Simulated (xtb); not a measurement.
# GeSiH5SCl (SMILES Cl[SiH2][S][GeH3]): GFN2-xTB

Aim: the vertical singlet–triplet gap of GeSiH5SCl at GFN2-xTB, from 2 runs. 

Program for the calculation: xtb 6.7.1.

19 further runs of the same task are left out: 19 set aside as unsound or not needed.

## (1) The system as given

The species is GeSiH5SCl (9 atoms), meant as a singlet with charge 0. SMILES: `Cl[SiH2][S][GeH3]`. Geometry: relaxed at PBE0-D4/def2-TZVP. This is one conformer, not always the lowest.

Bond lengths: Cl1–Si2 2.048 Å, Si2–S3 2.119 Å, S3–Ge4 2.233 Å, Si2–H5 1.481 Å, Si2–H6 1.483 Å, Ge4–H7 1.531 Å, Ge4–H8 1.534 Å, Ge4–H9 1.538 Å. Some angles: Cl1–Si2–S3 108.1°, Si2–S3–Ge4 95.3°, Cl1–Si2–H5 107.8°, Cl1–Si2–H6 108.5°, S3–Si2–H5 111.6°, S3–Si2–H6 110.9°, S3–Ge4–H7 106.1°, S3–Ge4–H8 109.6°, S3–Ge4–H9 108.7°, H5–Si2–H6 109.8°.

## (2) Energy and gradient at GFN2-xTB

Input file struc.xyz:

```xyz
9

Cl    -1.90780     1.80300     2.25190
Si    -1.09130     0.41740     0.98390
S      0.21730     1.42870    -0.34070
Ge     1.20190    -0.42250    -1.10930
H     -2.20050    -0.24150     0.25720
H     -0.35470    -0.58360     1.79330
H      1.69140    -0.08790    -2.52130
H      2.36950    -0.80400    -0.18990
H      0.16290    -1.55590    -1.14230
```

Command:

```console
$ xtb struc.xyz --grad --gfn 2 > out.txt
```

The log of the run:

```text
* xtb version 6.7.1
[...]
          :  # basis functions                  45          :
[...]
          :  # electrons                        26          :
[...]
          :  Hamiltonian                  GFN2-xTB          :
[...]
          :  net charge                          0          :
          :  unpaired electrons                  0          :
[...]
   *** convergence criteria satisfied after 15 iterations ***
[...]
         ::                     SUMMARY                     ::
         :::::::::::::::::::::::::::::::::::::::::::::::::::::
         :: total energy             -14.090907520365 Eh    ::
         :: gradient norm              0.034145714770 Eh/a0 ::
         :: HOMO-LUMO gap              4.732700178100 eV    ::
         ::.................................................::
         :: SCC energy               -14.140212912635 Eh    ::
         :: -> isotropic ES            0.022540812118 Eh    ::
         :: -> anisotropic ES          0.000215172748 Eh    ::
         :: -> anisotropic XC          0.002000908484 Eh    ::
         :: -> dispersion             -0.007454683174 Eh    ::
         :: repulsion energy           0.049305392270 Eh    ::
         :: add. restraining           0.000000000000 Eh    ::
         :: total charge              -0.000000000000 e     ::
         :::::::::::::::::::::::::::::::::::::::::::::::::::::
[...]
        13        2.0000           -0.3908770             -10.6363 (HOMO)
        14                         -0.2169535              -5.9036 (LUMO)
[...]
     #   Z          covCN         q      C6AA      α(0)
     1  17 Cl       0.806    -0.238   106.582    15.793
     2  14 Si       3.583     0.528    97.670    18.998
     3  16 S        1.767    -0.322   155.059    20.960
     4  32 Ge       3.750     0.161   168.443    23.297
     5   1 H        0.913    -0.048     4.035     3.142
     6   1 H        0.912    -0.054     4.191     3.202
     7   1 H        0.930     0.006     2.952     2.687
     8   1 H        0.929    -0.007     3.174     2.786
     9   1 H        0.928    -0.027     3.575     2.957
[...]
     #   Z sym  total        # sym  WBO       # sym  WBO       # sym  WBO
 ---------------------------------------------------------------------------
     1  17 Cl   1.212 --     2 Si   1.104
     2  14 Si   3.875 --     1 Cl   1.104     3 S    0.975     5 H    0.869
                             6 H    0.867
     3  16 S    2.238 --     4 Ge   0.977     2 Si   0.975
     4  32 Ge   3.515 --     3 S    0.977     9 H    0.831     7 H    0.825
                             8 H    0.822
     5   1 H    0.998 --     2 Si   0.869
     6   1 H    0.997 --     2 Si   0.867
     7   1 H    0.998 --     4 Ge   0.825
     8   1 H    1.000 --     4 Ge   0.822
     9   1 H    0.999 --     4 Ge   0.831
 ---------------------------------------------------------------------------
[...]
molecular dipole:
                 x           y           z       tot (Debye)
 q only:        0.218      -1.224      -0.335
   full:        0.183      -1.271      -0.232       3.315
molecular quadrupole (traceless):
[...]
          | TOTAL ENERGY              -14.090907520365 Eh   |
          | GRADIENT NORM               0.034145714770 Eh/α |
          | HOMO-LUMO GAP               4.732700178100 eV   |
           -------------------------------------------------
[...]
```

Standard error:

```text
normal termination of xtb
```

Wall time 0.029 s (1 thread of Intel Xeon 6975P-C (Granite Rapids), shared host).

## (3) The triplet, same level

Input file input.inp:

```
$chrg 0
$spin 2
$end
```

Input file mol.xyz:

```xyz
9

Cl    -1.90780     1.80300     2.25190
Si    -1.09130     0.41740     0.98390
S      0.21730     1.42870    -0.34070
Ge     1.20190    -0.42250    -1.10930
H     -2.20050    -0.24150     0.25720
H     -0.35470    -0.58360     1.79330
H      1.69140    -0.08790    -2.52130
H      2.36950    -0.80400    -0.18990
H      0.16290    -1.55590    -1.14230
```

Command:

```console
$ xtb mol.xyz --gfn 2 --input input.inp --grad --parallel 1 | tee run.log
```

The log of the run, shortened:

```text
* xtb version 6.7.1
[...]
          :  # basis functions                  45          :
[...]
          :  # electrons                        26          :
[...]
          :  Hamiltonian                  GFN2-xTB          :
[...]
          :  net charge                          0          :
          :  unpaired electrons                  2          :
[...]
   *** convergence criteria satisfied after 32 iterations ***
[...]
         ::                     SUMMARY                     ::
         :::::::::::::::::::::::::::::::::::::::::::::::::::::
         :: total energy             -13.889272941486 Eh    ::
         :: gradient norm              0.058983583971 Eh/a0 ::
         :: HOMO-LUMO gap              0.117562920480 eV    ::
         ::.................................................::
         :: SCC energy               -13.938578333756 Eh    ::
         :: -> isotropic ES            0.012631977288 Eh    ::
         :: -> anisotropic ES         -0.000779522897 Eh    ::
         :: -> anisotropic XC         -0.008623323728 Eh    ::
         :: -> dispersion             -0.007223671342 Eh    ::
         :: repulsion energy           0.049305392270 Eh    ::
         :: add. restraining           0.000000000000 Eh    ::
         :: total charge              -0.000000000000 e     ::
         :::::::::::::::::::::::::::::::::::::::::::::::::::::
[...]
        14        0.9067           -0.2021944              -5.5020 (HOMO)
        15        0.0933           -0.1978740              -5.3844 (LUMO)
[...]
molecular dipole:
                 x           y           z       tot (Debye)
 q only:        0.298      -1.129      -0.417
   full:        0.494      -0.797      -0.391       2.581
molecular quadrupole (traceless):
[...]
          | TOTAL ENERGY              -13.889272941486 Eh   |
          | GRADIENT NORM               0.058983583971 Eh/α |
          | HOMO-LUMO GAP               0.117562920480 eV   |
           -------------------------------------------------
[...]
```

Standard error:

```text
normal termination of xtb
```

It took 0.033 s on 1 thread of Intel Xeon 6975P-C (Granite Rapids), shared host.

## (4) Results

Level: GFN2-xTB.

```
                                        quantity          value
                           singlet: total energy   -14.09091 Eh
                          singlet: dipole moment         3.31 D
                            singlet: HOMO energy      -10.64 eV
                            singlet: LUMO energy       -5.90 eV
                          singlet: HOMO–LUMO gap        4.73 eV
                      singlet: dispersion energy  -19.57 kJ/mol
               singlet: largest force on an atom     1.195 eV/Å
         singlet: mean polarisability (D4 model)     93.8 bohr³
                           triplet: total energy   -13.88927 Eh
                          triplet: dipole moment         2.58 D
            triplet: HOMO energy (partly filled)       -5.50 eV
                            triplet: LUMO energy       -5.38 eV
                      triplet: dispersion energy  -18.97 kJ/mol
               triplet: largest force on an atom     1.759 eV/Å
         triplet: mean polarisability (D4 model)     93.2 bohr³
vertical energy of the triplet above the singlet       5.487 eV
```

The method runs without spin polarisation, so open shells lack the exchange term that lowers high spin: such gaps come out too high and can have the wrong sign. The largest force (singlet) is 1.20 eV/Å: the shape isn't a stationary point for this species at this level. At this shape the triplet lies 5.49 eV (529 kJ/mol) above the singlet. Mulliken charges (triplet) run from -0.24 on Cl1 to +0.38 on Si2.
